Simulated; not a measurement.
# Al2NHF4 ([(F)2Al]2NH) at SC-NEVPT2(6,6)/cc-pVDZ-DK (sfX2C, density fitting with def2-universal-jkfit, def2-TZVP-rifit for correlation, accuracy low, paw set gaussian, start density atoms)

What is the energy difference between two shapes of Al2NHF4 ([(F)2Al]2NH) at SC-NEVPT2(6,6)/cc-pVDZ-DK (sfX2C, density fitting with def2-universal-jkfit, def2-TZVP-rifit for correlation, accuracy low, paw set gaussian, start density atoms)? 

The calculation is run with an electronic-structure code.

5 further runs of the same task are left out: 2 that didn't finish, 3 set aside as unsound or not needed.

## 1. The system as given

The species is Al2NHF4 (8 atoms), meant as a singlet with charge 0. The shape comes from GFN2-xTB, which is rough for such elements, and wasn't checked as a minimum.

Bond lengths: Al1–F2 1.641 Å, Al1–F3 1.637 Å, Al1–N4 1.790 Å, N4–Al5 1.790 Å, Al5–F6 1.637 Å, Al5–F7 1.641 Å, N4–H8 1.016 Å. Angles: F2–Al1–F3 119.2°, F2–Al1–N4 118.6°, F3–Al1–N4 122.2°, Al1–N4–Al5 131.8°, N4–Al5–F6 122.2°, N4–Al5–F7 118.5°, F6–Al5–F7 119.3°, Al1–N4–H8 114.0°, Al5–N4–H8 114.2°.

## 2. The energy at SC-NEVPT2(6,6)/cc-pVDZ-DK (sfX2C, density fitting with def2-universal-jkfit, def2-TZVP-rifit for correlation, accuracy low, paw set gaussian, start density atoms)

molecule.yaml

```yaml
crystal:
  periodic: [false, false, false]
  atoms:
    - {symbol: Al, position_ang: [0.408920, -0.707200, -1.423220]}
    - {symbol: F, position_ang: [-0.124120, -0.690760, -2.974650]}
    - {symbol: F, position_ang: [1.721630, -1.606660, -1.040540]}
    - {symbol: N, position_ang: [-0.471350, 0.264010, -0.203680]}
    - {symbol: Al, position_ang: [-0.160350, 0.565330, 1.533390]}
    - {symbol: F, position_ang: [1.157420, -0.032370, 2.299010]}
    - {symbol: F, position_ang: [-1.238120, 1.470500, 2.376690]}
    - {symbol: H, position_ang: [-1.294030, 0.737150, -0.567010]}
basis:
  gaussian:
    orbitals: cc-pVDZ-DK.json
    fitting: {mean_field: def2-universal-jkfit, correlation: def2-TZVP-rifit.json}
correlation:
  method: sc_nevpt2
  active_space: {window: {electrons: 6, orbitals: 6}}
  frozen_orbitals: {Al: 5, F: 1, H: 0, "N": 1}
accuracy: low
```

The basis set cc-pVDZ-DK is read from a file made from the Basis Set Exchange's data (not shown).

Started as:

```bash
dft run molecule.yaml --threads 1 --pin off --max-ram 3480MiB --events-out events.jsonl --progress --plain --runs-dir runs
```

Standard output:

```text
Warning: RAYON_NUM_THREADS=1 ignored (pool sized by the plan → 1); use --threads N
Functional definition: HF
  name "HF"
  exchange = exact_x
  correlation = 0
1280 factors; integrals over basis functions are off by at most 1.1e-2 eV
mean field evaluation 1: about -25525.3774 eV, gradient 5.7e1 eV
mean field evaluation 2: about -25529.2353 eV, gradient 3.6e1 eV
mean field evaluation 4: about -25531.1655 eV, gradient 5.2e-1 eV
mean field -25531.16794863 eV, -938.2531164649 hartree, gradient 1.2e-6 eV, S^2 0.000000; 0 other end points of the search recorded, 0 dependent functions left out
reference -25531.16794863 eV, -938.2531164649 hartree; 35, 35 occupied and 76, 76 virtual orbitals, 1280 factors
state -25533.27822062 eV, -938.3306675304 hartree
state -25533.27822062 eV, -938.3306675304 hartree; corrected -25558.72358644 eV, -939.2657674765 hartree
Total energy: -25558.72358644 eV, -939.2657674765 hartree
Relativity: scalar
```

Run time: 30 s. Hardware: 1 thread of Intel Xeon at 2.70GHz, shared host.

## 3. The distorted shape

molecule.yaml

```yaml
crystal:
  periodic: [false, false, false]
  atoms:
    - {symbol: Al, position_ang: [0.367239, -0.693840, -1.383863]}
    - {symbol: F, position_ang: [-0.131684, -0.731302, -2.976661]}
    - {symbol: F, position_ang: [1.800955, -1.682887, -1.077897]}
    - {symbol: N, position_ang: [-0.416847, 0.244921, 0.051358]}
    - {symbol: Al, position_ang: [-0.234191, 0.586003, 1.749582]}
    - {symbol: F, position_ang: [1.261076, 0.006725, 2.192655]}
    - {symbol: F, position_ang: [-1.461991, 1.652676, 2.550362]}
    - {symbol: H, position_ang: [-1.492949, 0.826354, -0.445914]}
basis:
  gaussian:
    orbitals: cc-pVDZ-DK.json
    fitting: {mean_field: def2-universal-jkfit, correlation: def2-TZVP-rifit.json}
correlation:
  method: sc_nevpt2
  active_space: {window: {electrons: 6, orbitals: 6}}
  frozen_orbitals: {Al: 5, F: 1, H: 0, "N": 1}
accuracy: low
```

The basis set cc-pVDZ-DK is read from a file made from the Basis Set Exchange's data (not shown).

Started as:

```bash
dft run molecule.yaml --threads 1 --pin off --max-ram 3480MiB --events-out events.jsonl --progress --plain --runs-dir runs
```

Standard output:

```text
Warning: RAYON_NUM_THREADS=1 ignored (pool sized by the plan → 1); use --threads N
[... 4 set-up lines as earlier in the session ...]
1280 factors; integrals over basis functions are off by at most 8.8e-3 eV
mean field evaluation 1: about -25522.8388 eV, gradient 5.8e1 eV
mean field evaluation 2: about -25526.7821 eV, gradient 3.8e1 eV
mean field evaluation 4: about -25529.0655 eV, gradient 7.6e-1 eV
mean field evaluation 8: about -25529.0691 eV, gradient 2.4e-6 eV
mean field -25529.06910434 eV, -938.1759853599 hartree, gradient 2.4e-6 eV, S^2 0.000000; 0 other end points of the search recorded, 0 dependent functions left out
reference -25529.06910434 eV, -938.1759853599 hartree; 35, 35 occupied and 76, 76 virtual orbitals, 1280 factors
state -25531.48877975 eV, -938.2649067911 hartree
state -25531.48877975 eV, -938.2649067911 hartree; corrected -25557.26502776 eV, -939.2121664338 hartree
Total energy: -25557.26502776 eV, -939.2121664338 hartree
Relativity: scalar
```

It took 32 s on 1 thread of Intel Xeon at 2.70GHz, shared host.

## 4. Results

Level: SC-NEVPT2(6,6)/cc-pVDZ-DK (sfX2C, density fitting with def2-universal-jkfit, def2-TZVP-rifit for correlation, accuracy low, paw set gaussian, start density atoms).

| quantity | value |
| --- | --- |
| first shape: total energy | -939.26577 Eh |
| distorted shape: total energy | -939.21217 Eh |
| energy change with the atoms displaced | 1.459 eV |

In words: With the atoms displaced the energy rises by 1.46 eV (34 kcal/mol). The first shape isn't relaxed at this level, so the change isn't measured from a minimum. The accuracy setting (first shape) is loose, so the last digits carry no meaning. The accuracy setting (distorted shape) is loose, so the last digits carry no meaning.
